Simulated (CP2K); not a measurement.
# CH4B2ClF (SMILES CB(F)BCl), step by step, part 2 of 3

CP2K 2026.2.

**3. A structure relaxation at GFN2-xTB (run 2)**

Input file mol.inp:

```
&FORCE_EVAL
    METHOD QUICKSTEP
    &DFT
        CHARGE 0
        MULTIPLICITY 1
        &QS
            METHOD XTB
            EPS_DEFAULT 1.0E-10
            &XTB
                GFN_TYPE TBLITE
                &TBLITE
                    METHOD GFN2
                &END
                CHECK_ATOMIC_CHARGES F
            &END
        &END
        &POISSON
            PERIODIC NONE
            POISSON_SOLVER ANALYTIC
        &END
        &SCF
            SCF_GUESS ATOMIC
            EPS_SCF 1.0E-07
            MAX_SCF 150
            ADDED_MOS 8
            &DIAGONALIZATION
                ALGORITHM STANDARD
            &END
            &MIXING
                METHOD DIRECT_P_MIXING
                ALPHA 0.4
            &END
        &END
        &PRINT
            &MOMENTS
                PERIODIC F
                REFERENCE COM
                MAX_MOMENT 1
            &END
            &MULLIKEN OFF
            &END
            &HIRSHFELD OFF
            &END
        &END
    &END
    &SUBSYS
        &CELL
            ABC [angstrom] 12.6 10.7 11.5
            PERIODIC NONE
        &END
        &COORD
            C      7.538000     5.045662     4.995601
            B      6.829596     5.913973     6.112923
            F      7.621510     6.716200     6.816610
            B      5.149005     5.854604     6.428903
            Cl     3.989646     6.215393     5.248543
            H      7.370486     3.983800     5.169327
            H      7.108548     5.252133     4.016727
            H      8.610354     5.212806     4.936604
            H      4.710256     5.558343     7.483273
        &END
    &END
&END

&MOTION
    &GEO_OPT
        OPTIMIZER BFGS
        MAX_ITER 100
        MAX_FORCE 4.5E-04
        RMS_FORCE 3.0E-04
    &END
    &PRINT
        &TRAJECTORY
            &EACH
                GEO_OPT 1
            &END
        &END
        &FORCES ON
            &EACH
                GEO_OPT 1
            &END
        &END
        &RESTART OFF
        &END
        &RESTART_HISTORY OFF
        &END
    &END
&END

&GLOBAL
    PROJECT_NAME mol
    RUN_TYPE GEO_OPT
    PRINT_LEVEL LOW
&END
```

Command:

```console
OMP_NUM_THREADS=1 cp2k.psmp mol.inp > mol.out
```

The log of the run:

```text
CP2K| version string:                                       CP2K version 2026.2
 CP2K| Input file name                                                   mol.inp

 GLOBAL| Basis set file name                                           BASIS_SET
 GLOBAL| Potential file name                                           POTENTIAL
 GLOBAL| Coordinate file name                                      __STD_INPUT__
 GLOBAL| Method name                                                        CP2K
 GLOBAL| Project name                                                        mol
 GLOBAL| Run type                                                        GEO_OPT
 GLOBAL| FFT library                                                       FFTW3
 GLOBAL| Diagonalization library                                       ScaLAPACK
 GLOBAL| Global print level                                                  LOW
 GLOBAL| Total number of message passing processes                             1
 GLOBAL| Number of threads for this process                                    1
 GLOBAL| CPU model name                                                  UNKNOWN

 GENERATE|  Preliminary Number of Bonds generated:                             0
 GENERATE|  Achieved consistency in connectivity generation.

                  #####   #####        #     #   #     #       #
                 #     # #     #      #    ##### #     #   # #####  ####
                 #     # #           #       #   ###   #       #   #    #
                 #     #  #####     #        #   #  #  #   #   #   ######
                 #   # #       #   #         #   #   # #   #   #   #
                 #    #  #     #  #          #   #  #  # # #   #    #   #
                  #### #  #####  #           #   ###   ##  #   #     ###

                                   GFN2-xTB
                                 Version 0.0

 TOTAL NUMBERS AND MAXIMUM NUMBERS

  Total number of            - Atomic kinds:                                   5
                             - Atoms:                                          9
                             - Shell sets:                                    15
                             - Shells:                                        15
                             - Primitive Cartesian functions:                 55
                             - Cartesian basis functions:                     30
                             - Spherical basis functions:                     29

  Maximum angular momentum of the orbital basis functions:                     2

 SCF PARAMETERS         Density guess:                                    ATOMIC
                        --------------------------------------------------------
                        max_scf:                                             150
                        max_scf_history:                                       0
                        max_diis:                                              4
                        --------------------------------------------------------
                        eps_scf:                                        1.00E-07
                        eps_scf_history:                                0.00E+00
                        eps_diis:                                       1.00E-01
                        eps_eigval:                                     1.00E-05
                        --------------------------------------------------------
                        level_shift [a.u.]:                             0.000000
                        added MOs                                        15    0
                        --------------------------------------------------------
                        Mixing method:                           DIRECT_P_MIXING
                        --------------------------------------------------------
                        Smear method:                                FERMI_DIRAC
                        Electronic temperature [K]:                        300.0
                        Electronic temperature [a.u.]:                  9.50E-04
                        Accuracy threshold:                             1.00E-06
                        --------------------------------------------------------
                        No outer SCF

 BFGS| Use rational function optimization for step estimation:                NO
 BFGS| Use model Hessian for initial guess:                                  YES
 BFGS| Restart Hessian:                                                       NO
 BFGS| Trust radius:                                                       0.472

 *******************************************************************************
 ***                     STARTING GEOMETRY OPTIMIZATION                      ***
 ***                                   BFGS                                  ***
 *******************************************************************************

 Extrapolation method: initial_guess

 Number of electrons:                                                         28
 Number of occupied orbitals:                                                 14
 Number of molecular orbitals:                                                29

 Number of orbital functions:                                                 29
 Number of independent orbital functions:                                     29

 SCF WAVEFUNCTION OPTIMIZATION

[... 27 lines left out ...]
  Self-consistent dispersion energy:                           -0.00408363905111
[... 62 lines left out ...]
  Non-self consistent dispersion energy:                        0.00000404906740
[... 41 lines left out ...]
 OPT| RMS gradient is converged                                               NO
[... 67 lines left out ...]
 OPT| Convergence limit for maximum step size                       0.0030000000
[... 60 lines left out ...]
  Total energy (extrapolated to T->0):                        -15.97995426284586
[... 73 lines left out ...]
  Repulsive potential energy:                                   0.10229912308338
[... 39 lines left out ...]
 OPT| Convergence limit for maximum gradient                        0.0004500000
[... 57 lines left out ...]
 TB_DIPOLE| Moment [Debye]          0.27291056      -1.25942262      -0.19920318
[... 75 lines left out ...]
  Electronic entropic energy:                                  -0.00000000000000
[... 58 lines left out ...]
  Step     Update method      Time    Convergence         Total energy    Change
[... 53 lines left out ...]
 OPT| Maximum step size is converged                                          NO
[... 61 lines left out ...]
 TB_DIPOLE| Dipole type                                             non-periodic
[... 73 lines left out ...]
  Electrostatic energy:                                         0.05078398839959
[... 39 lines left out ...]
 OPT| Maximum gradient is converged                                           NO
[... 57 lines left out ...]
 TB_DIPOLE| Derivative [a.u.]       0.00000000       0.00000000       0.00000000
[... 74 lines left out ...]
  Fermi energy:                                                -0.30902541318435
[... 74 lines left out ...]
  *** SCF run converged in    14 steps ***
[... 38 lines left out ...]
 OPT| Convergence limit for RMS step size                           0.0015000000
[... 58 lines left out ...]
 TB_DIPOLE| Ref. Point [Bohr]      10.94843318      11.63969578      10.95448613
[... 73 lines left out ...]
  Self-consistent dispersion energy:                           -0.00408228604450
[... 41 lines left out ...]
 OPT| Convergence limit for RMS gradient                            0.0003000000
[... 60 lines left out ...]
  Self-consistent dispersion energy:                           -0.00405471210308
[... 41 lines left out ...]
 OPT| Convergence limit for RMS gradient                            0.0003000000
[... 61 lines left out ...]
 OPT| Total energy [hartree]                                      -15.9805935654
[... 70 lines left out ...]
  Total energy:                                               -15.98058125601451
[... 74 lines left out ...]
  Core Hamiltonian energy:                                    -16.13002925637439
[... 37 lines left out ...]
 OPT| RMS step size is converged                                              NO
[... 56 lines left out ...]
 TB_DIPOLE| Moment [a.u.]           0.19215200      -0.56829474      -0.04454403
[... 73 lines left out ...]
  Non-self consistent dispersion energy:                        0.00000402524740
[... 41 lines left out ...]
 OPT| RMS gradient is converged                                               NO
[... 70 lines left out ...]
 OPT| Convergence limit for maximum step size                       0.0030000000
[... 57 lines left out ...]
  Total energy (extrapolated to T->0):                        -15.98059994098491
[... 74 lines left out ...]
  Repulsive potential energy:                                   0.10222098681117
[... 39 lines left out ...]
 OPT| Convergence limit for maximum gradient                        0.0004500000
[... 57 lines left out ...]
 TB_DIPOLE| Moment [Debye]          0.50911645      -1.43674479      -0.09749866
[... 71 lines left out ...]
  Electronic entropic energy:                                  -0.00000000000000
[... 58 lines left out ...]
  Step     Update method      Time    Convergence         Total energy    Change
[... 50 lines left out ...]
 OPT| Maximum step size is converged                                          NO
[... 60 lines left out ...]
 TB_DIPOLE| Dipole type                                             non-periodic
[... 70 lines left out ...]
  Electrostatic energy:                                         0.05089675438865
[... 39 lines left out ...]
 OPT| Maximum gradient is converged                                          YES
[... 54 lines left out ...]
 TB_DIPOLE| Derivative [a.u.]       0.00000000       0.00000000       0.00000000
[... 69 lines left out ...]
  Fermi energy:                                                -0.30605900544593

  Total energy:                                               -15.98060231803395
  Total energy (extrapolated to T->0):                        -15.98060231803395

 TB_DIPOLE| Dipole type                                             non-periodic
 TB_DIPOLE| Ref. Point [Bohr]      10.83253011      11.57018524      10.95260134
 TB_DIPOLE| Moment [a.u.]           0.20646275      -0.56234686      -0.03448192
 TB_DIPOLE| Moment [Debye]          0.52477592      -1.42934301      -0.08764428
 TB_DIPOLE| Derivative [a.u.]       0.00000000       0.00000000       0.00000000

 ENERGY| Total FORCE_EVAL ( QS ) energy [hartree]            -15.980602318033947

 OPT| **************************************************************************
 OPT| Step number                                                             56
 OPT| Optimization method                                                   BFGS
 OPT| Total energy [hartree]                                      -15.9806023180
 OPT| Effective energy change [hartree]                            -0.0000000052
 OPT| Predicted energy change [hartree]                            -0.0000000043
 OPT| Scaling factor                                                0.0000000000
 OPT| Step size                                                     0.0008210192
 OPT| Trust radius                                                  0.4724315332
 OPT| Decrease in energy                                                     YES
 OPT| Used time [s]                                                        0.025
 OPT|
 OPT| Maximum step size                                             0.0008210192
 OPT| Convergence limit for maximum step size                       0.0030000000
 OPT| Maximum step size is converged                                         YES
 OPT|
 OPT| RMS step size                                                 0.0002905869
 OPT| Convergence limit for RMS step size                           0.0015000000
 OPT| RMS step size is converged                                             YES
 OPT|
 OPT| Maximum gradient                                              0.0000152131
 OPT| Convergence limit for maximum gradient                        0.0004500000
 OPT| Maximum gradient is converged                                          YES
 OPT|
 OPT| RMS gradient                                                  0.0000074344
 OPT| Convergence limit for RMS gradient                            0.0003000000
 OPT| RMS gradient is converged                                              YES
 OPT| **************************************************************************
 OPT| Estimated peak process memory after this step [MiB]                    140

 *******************************************************************************
 ***                    GEOMETRY OPTIMIZATION COMPLETED                      ***
 *******************************************************************************

 write_final_structure: Optimization converged, writing XYZ file gladly:
  mol-FINAL-1_56.xyz

 write_final_structure: Optimization converged, writing CIF file gladly:
  mol-FINAL-1_56.cif

 write_final_structure: Done!

                    Reevaluating energy at the minimum

 Extrapolation method: ASPC

 Number of electrons:                                                         28
 Number of occupied orbitals:                                                 14
 Number of molecular orbitals:                                                29

 Number of orbital functions:                                                 29
 Number of independent orbital functions:                                     29

 SCF WAVEFUNCTION OPTIMIZATION

  Step     Update method      Time    Convergence         Total energy    Change
  ------------------------------------------------------------------------------
     1 TBLite/Diag 0.40E+00    0.0     0.00000003       -15.9806023180 -1.60E+01

  *** SCF run converged in     1 steps ***

  Core Hamiltonian energy:                                    -16.13005559927943
  Repulsive potential energy:                                   0.10260037423029
  Electrostatic energy:                                         0.05089933295795
  Self-consistent dispersion energy:                           -0.00405045203298
  Non-self consistent dispersion energy:                        0.00000402609021
  Correction for halogen bonding:                               0.00000000000000
  Electronic entropic energy:                                  -0.00000000000000
  Fermi energy:                                                -0.30605900175856

  Total energy:                                               -15.98060231803395
  Total energy (extrapolated to T->0):                        -15.98060231803395

 TB_DIPOLE| Dipole type                                             non-periodic
 TB_DIPOLE| Ref. Point [Bohr]      10.83253011      11.57018524      10.95260134
 TB_DIPOLE| Moment [a.u.]           0.20646286      -0.56234685      -0.03448185
 TB_DIPOLE| Moment [Debye]          0.52477619      -1.42934299      -0.08764410
 TB_DIPOLE| Derivative [a.u.]       0.00000000       0.00000000       0.00000000

 ENERGY| Total FORCE_EVAL ( QS ) energy [hartree]            -15.980602318033950

 MEMORY| Estimated peak process memory [MiB]                                 140

 -------------------------------------------------------------------------------
 -                                                                             -
 -                                T I M I N G                                  -
 -                                                                             -
 -------------------------------------------------------------------------------
 SUBROUTINE                       CALLS  ASD         SELF TIME        TOTAL TIME
                                MAXIMUM       AVERAGE  MAXIMUM  AVERAGE  MAXIMUM
 CP2K                                 1  1.0    0.003    0.003    1.883    1.883
 cp_geo_opt                           1  2.0    0.000    0.000    1.876    1.876
 geoopt_bfgs                          1  3.0    0.012    0.012    1.876    1.876
 cp_eval_at                          58  4.0    0.007    0.007    1.825    1.825
 qs_forces                           57  5.0    0.005    0.005    1.809    1.809
 qs_energies                         58  6.0    0.002    0.002    1.659    1.659
 scf_env_do_scf                      58  7.0    0.002    0.002    1.333    1.333
 scf_env_do_scf_inner_loop          747  8.0    0.156    0.156    1.329    1.329
 qs_scf_new_mos                     747  9.0    0.006    0.006    0.863    0.863
 cp_dbcsr_plus_fm_fm_t              862 10.9    0.007    0.007    0.514    0.514
 calculate_dm_sparse                805 10.0    0.003    0.003    0.485    0.485
 dbcsr_multiply_generic            1137 12.0    0.028    0.028    0.458    0.458
 rebuild_ks_matrix                  804  9.8    0.001    0.001    0.261    0.261
 build_tblite_ks_matrix             804 10.8    0.237    0.237    0.260    0.260
 qs_ks_update_qs_env                747  9.0    0.003    0.003    0.223    0.223
 -------------------------------------------------------------------------------

 -------------------------------------------------------------------------------
```

Wall time 2.1 s (1 thread of Arm Neoverse V1, shared host).

Step by step:

```
step  energy from the first frame kept (eV)  largest force (eV/Å)
   1                                 0.0000                0.1805
   4                                -0.0028                0.0776
   7                                -0.0082                0.1700
  10                                -0.0138                0.0671
  13                                -0.0156                0.0849
  16                                -0.0169                0.0322
  19                                -0.0172                0.0187
  22                                -0.0173                0.0117
  25                                -0.0173                0.0137
  28                                -0.0174                0.0084
  31                                -0.0175                0.0541
  34                                -0.0184                0.0807
  37                                -0.0188                0.0415
  40                                -0.0192                0.0949
  43                                -0.0193                0.1128
  46                                -0.0197                0.0687
  49                                -0.0198                0.0335
  52                                -0.0199                0.0076
  55                                -0.0199                0.0014
  57                                -0.0199                0.0011
```

After the run. Bond lengths: C1–B2 1.587 Å, B2–F3 1.330 Å, B2–B4 1.682 Å, B4–Cl5 1.697 Å, C1–H6 1.086 Å, C1–H7 1.091 Å, C1–H8 1.088 Å, B4–H9 1.180 Å. Some angles: C1–B2–F3 115.0°, C1–B2–B4 123.3°, F3–B2–B4 121.7°, B2–B4–Cl5 122.5°, B2–C1–H6 114.1°, B2–C1–H7 108.4°, B2–C1–H8 111.7°, B2–B4–H9 122.5°, Cl5–B4–H9 114.9°, H6–C1–H7 107.1°.

[end of part 2 of 3]
